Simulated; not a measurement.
# Mg: the cost of one run

Method: DFT PBE, scalar-relativistic, plane waves, PAW.

### 1 Starting point

It takes space group P6_3/mmc (No. 194, hexagonal). The conventional cell has a = 3.210 Å, b = 3.210 Å, c = 5.138 Å, α = 90.00°, β = 90.00°, γ = 120.00°. Around Mg (site symmetry -6m2) lie 12 Mg at 3.17 to 3.21 Å.

Structure file:

```
CELL_PARAMETERS angstrom
3.21007 0.00000 0.00000
-1.60503 2.78000 0.00000
0.00000 0.00000 5.13791
ATOMIC_POSITIONS crystal
Mg 0.33333 0.66667 0.25000
Mg 0.66667 0.33333 0.75000
```

It is the result of an earlier relaxation at this level (volume 22.93 Å³/atom; gap on the mesh: none (metal)).

### 6 Plan of the scan

Atoms count from 1 in the order of the input.

Mg is moved over the surface cell; relaxed at each place: the height of the adsorbate's atoms; substrate rigid; the origin of the map has the adsorbate above Mg13.

The axes are (1) position of Mg17 along the first surface vector, from above Mg13: 6 values from 0.000 to 0.833, periodic; (2) position of Mg17 along the second surface vector, from above Mg13: 6 values from 0.000 to 0.833, periodic.

Relaxed at each point: the height of the adsorbate's atoms; substrate rigid. Points are written as (first, second).

The two vectors of the plane (Å): (3.210, 0.000, 0.000); (-1.605, 2.780, 0.000).

(The set-up runs are not shown.)

### 7 The run at (0/6, 0/6) of the map's two axes

Input file input.yaml:

```yaml
crystal:
  lattice:
    - [6.4201385733, 0.0, 0.0]
    - [-3.2100692866, 5.5600031003, 0.0]
    - [0.0, 0.0, 23.2147784448]
  atoms:
    - { symbol: Mg, position: [0.3333333333, 0.1666666667, 0.1723040351] }
    - { symbol: Mg, position: [0.3333333333, 0.6666666667, 0.1723040351] }
    - { symbol: Mg, position: [0.8333333333, 0.1666666667, 0.1723040351] }
    - { symbol: Mg, position: [0.8333333333, 0.6666666667, 0.1723040351] }
    - { symbol: Mg, position: [0.1666666667, 0.3333333333, 0.2829644269] }
    - { symbol: Mg, position: [0.1666666667, 0.8333333333, 0.2829644269] }
    - { symbol: Mg, position: [0.6666666667, 0.3333333333, 0.2829644269] }
    - { symbol: Mg, position: [0.6666666667, 0.8333333333, 0.2829644269] }
    - { symbol: Mg, position: [0.3333333333, 0.1666666667, 0.3920793236] }
    - { symbol: Mg, position: [0.3333333333, 0.6666666667, 0.3920793236] }
    - { symbol: Mg, position: [0.8333333333, 0.1666666667, 0.3920793236] }
    - { symbol: Mg, position: [0.8333333333, 0.6666666667, 0.3920793236] }
    - { symbol: Mg, position: [0.1666666667, 0.3333333333, 0.5046258991] }
    - { symbol: Mg, position: [0.1666666667, 0.8333333333, 0.5046258991] }
    - { symbol: Mg, position: [0.6666666667, 0.3333333333, 0.5046258991] }
    - { symbol: Mg, position: [0.6666666667, 0.8333333333, 0.5046258991] }
    - { symbol: Mg, position: [0.1666666667, 0.3333333333, 0.6261002438] }
basis:
  ecutwfc: 420
kpoints:
  mp_grid: { grid: [6, 6, 1] }
hamiltonian:
  xc: pbe
scf:
  occupations: { method: gaussian, width: 0.1 }
output:
  forces: true
  eigenvalues: true
relax:
  adjacent_minimum: "off"
  f_tol: 0.025
  max_steps: 16
  constraints:
    - { sites: [0, 1, 2, 3, 4, 5, 6, 7, 8, 9, 10, 11, 12, 13, 14, 15] }
    - { sites: [16], fix: xy }
efield:
  axis: 3
  dipole_correction: true
  ramp_width: 0.04
```

The run is started by

```sh
dft run input.yaml --threads 4 --pin off --max-ram 12288MiB --backend cpu --events-out ev --progress --plain --runs-dir out
```

**Question.** How long does this run take on 4 threads of Intel Xeon Platinum 8259CL at 2.50GHz (Skylake/Cascade Lake), shared host, and how much memory does it need?

About 40 s, with a peak of 2 GiB.
